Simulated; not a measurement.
# C2H6BN: the cost of one run

Computed with an electronic-structure code, Gaussian basis. Level: PBE0-D4/def2-TZVP structures, single points in def2-TZVPP, no counterpoise correction.

Levels: SPW92, PBE-D4, BLYP-D4, r2SCAN-D4, B97M-V, PBE0-D4, B3LYP-D4, r2SCAN0-D4, BHLYP-D4, CAM-B3LYP-D4, wB97X-V, wB97M-V, B2PLYP, PBE-QIDH, RPA on PBE, Hartree-Fock, MP2, CCSD, CCSD(T).

Correlated methods freeze the cores. B3LYP uses VWN-RPA correlation. B2PLYP carries no dispersion term here.

56 further runs of the same task are left out: 56 set aside as unsound or not needed. Runs told in other sessions of the task aren't counted.

## 1. Where the work starts

The complex: 12 atoms, charge 0, spin multiplicity 1.

Atoms are counted from 1 here; the program's logs count them from 0.

Bond lengths: B1–N3 1.334 Å, B1–C5 1.581 Å, B1–H7 1.182 Å, Cl2–H6 1.297 Å, N3–C4 1.423 Å, N3–C5 1.463 Å, C4–H8 1.094 Å, C4–H9 1.094 Å, C4–H10 1.091 Å, C5–H11 1.092 Å, C5–H12 1.092 Å. Angles: N3–B1–C5 59.5°, N3–B1–H7 146.2°, C5–B1–H7 154.3°, B1–N3–C4 158.0°, B1–N3–C5 68.7°, C4–N3–C5 133.3°, N3–C4–H8 110.6°, N3–C4–H9 110.7°, N3–C4–H10 109.7°, H8–C4–H9 108.0°, H8–C4–H10 108.9°, H9–C4–H10 108.9°, B1–C5–N3 51.8°, B1–C5–H11 122.0°, B1–C5–H12 122.0°, N3–C5–H11 116.2°, N3–C5–H12 116.2°, H11–C5–H12 113.4°.

Coordinates:

```xyz
12
C2H7BClN
B     0.36315   -0.33898   -0.96450
Cl    2.48183    2.48296   -1.79516
N    -0.39441   -0.56707    0.11013
C    -1.29508   -1.25926    0.96684
C     0.29816    0.71721    0.21001
H     1.66931    1.64841   -1.22474
H     0.73225   -0.74735   -2.01086
H    -0.82842   -1.45988    1.93632
H    -2.19654   -0.66368    1.14146
H    -1.58141   -2.20754    0.50966
H     1.07964    0.78619    0.96920
H    -0.32859    1.60899    0.15162
```

Its parts: C₂H₆BN holds atoms 1, 3, 4, 5, 7, 8, 9, 10, 11, 12; HCl holds atoms 2, 6. Each part counts its atoms afresh in its own runs.

## 2. Relaxing C₂H₆BN alone

relax-a/in.yaml reads:

```yaml
crystal:
  periodic: [false, false, false]
  atoms:
    - {symbol: B, position_ang: [0.363150, -0.338984, -0.964499]}
    - {symbol: N, position_ang: [-0.394408, -0.567072, 0.110131]}
    - {symbol: C, position_ang: [-1.295079, -1.259262, 0.966845]}
    - {symbol: C, position_ang: [0.298163, 0.717209, 0.210011]}
    - {symbol: H, position_ang: [0.732246, -0.747348, -2.010856]}
    - {symbol: H, position_ang: [-0.828418, -1.459877, 1.936324]}
    - {symbol: H, position_ang: [-2.196541, -0.663682, 1.141462]}
    - {symbol: H, position_ang: [-1.581410, -2.207535, 0.509664]}
    - {symbol: H, position_ang: [1.079645, 0.786186, 0.969196]}
    - {symbol: H, position_ang: [-0.328586, 1.608994, 0.151624]}
basis:
  gaussian: {orbitals: def2-TZVP}
hamiltonian: {xc: pbe0, dispersion: d4}
relax: {f_tol: 0.005, max_steps: 200}
```

Command:

```console
> dft run in.yaml --threads 8 --pin off --events-out ev --progress --plain --max-ram 19148MiB
```

**Question.** How long does this run take on 8 threads of Arm Neoverse V2, shared host?

About 4.9 s.
